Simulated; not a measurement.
Predict the output of the script below (the DFT code, driven from Python).

The script, `ch7asfga.py`:
```python
"""Rigid torsion scan of CH7AsFGa."""

import dft as az
from ase import Atoms


def main() -> None:
    atoms = Atoms(["C", "As", "Ga", "F", "H", "H", "H", "H", "H", "H", "H"], positions=[
        (-1.4339, -0.5941, 0.2837),
        (-0.3579, 1.0499, 0.1671),
        (1.7647, -0.0518, -0.3734),
        (1.6133, -0.8939, -1.9465),
        (-1.0219, -1.2522, 1.0763),
        (-2.4827, -0.3312, 0.5314),
        (-1.4073, -1.1253, -0.69),
        (-1.1488, 1.7296, -0.998),
        (-0.5761, 1.5416, 1.6353),
        (2.1155, -1.1231, 0.7765),
        (2.9353, 1.0504, -0.4623),
    ])

    # relax first, so that the scan starts from a minimum
    first = (
        az.Crystal.molecule_from_ase(atoms).calculation()
        .basis(gaussian="def2-SVP")  # the orbital basis, by name
        .functional("b3lyp", dispersion="d3bj")
        .relax(force_tolerance=0.02, max_steps=80)
    )
    atoms.positions = first.run().report["positions_ang"]

    start = atoms.get_dihedral(2, 1, 0, 4)
    energies = {}
    for turn in range(0, 121, 20):
        turned = atoms.copy()
        turned.set_dihedral(2, 1, 0, 4, start + turn, indices=[0, 4, 5, 6])
        job = az.Crystal.molecule_from_ase(turned).calculation()
        job = job.basis(gaussian="def2-SVP")
        job = job.functional("b3lyp", dispersion="d3bj")
        energies[round((start + turn) % 360)] = job.run().report["free_energy_ev"]
    floor = min(energies.values())
    print("dihedral Ga2-As1-C0-H4 (deg)   E - E(min) (kJ/mol)")
    for angle, e in sorted(energies.items()):
        print(f"{angle:8d} {96.485332 * (e - floor):14.3f}  " + "#" * int(30 * (e - floor) / max(max(energies.values()) - floor, 1e-9)))


if __name__ == "__main__":
    main()
```

Running `python ch7asfga.py` prints:
```text
dihedral Ga2-As1-C0-H4 (deg)   E - E(min) (kJ/mol)
      76          0.000
      96          2.473  #######
     116          7.747  ######################
     136         10.446  ##############################
     156          8.449  ########################
     176          5.077  ##############
     196          3.788  ##########
```

Notes:
- These settings explore the input space; basis and method may be short of convergence.
- The scan is rigid and the energies are electronic, in a modest basis. With rigid groups the curve can differ much from the relaxed path, the start wasn't checked as a minimum of this torsion, and equivalent turns needn't return to the same energy.
- b3lyp holds the VWN-RPA fit, as in Gaussian; the form of ORCA and Turbomole is b3lyp5.
- Wall time of the script: 3.3 min on 1 thread of Arm Neoverse V1, with other jobs on the host, peak memory 0.43 GiB.
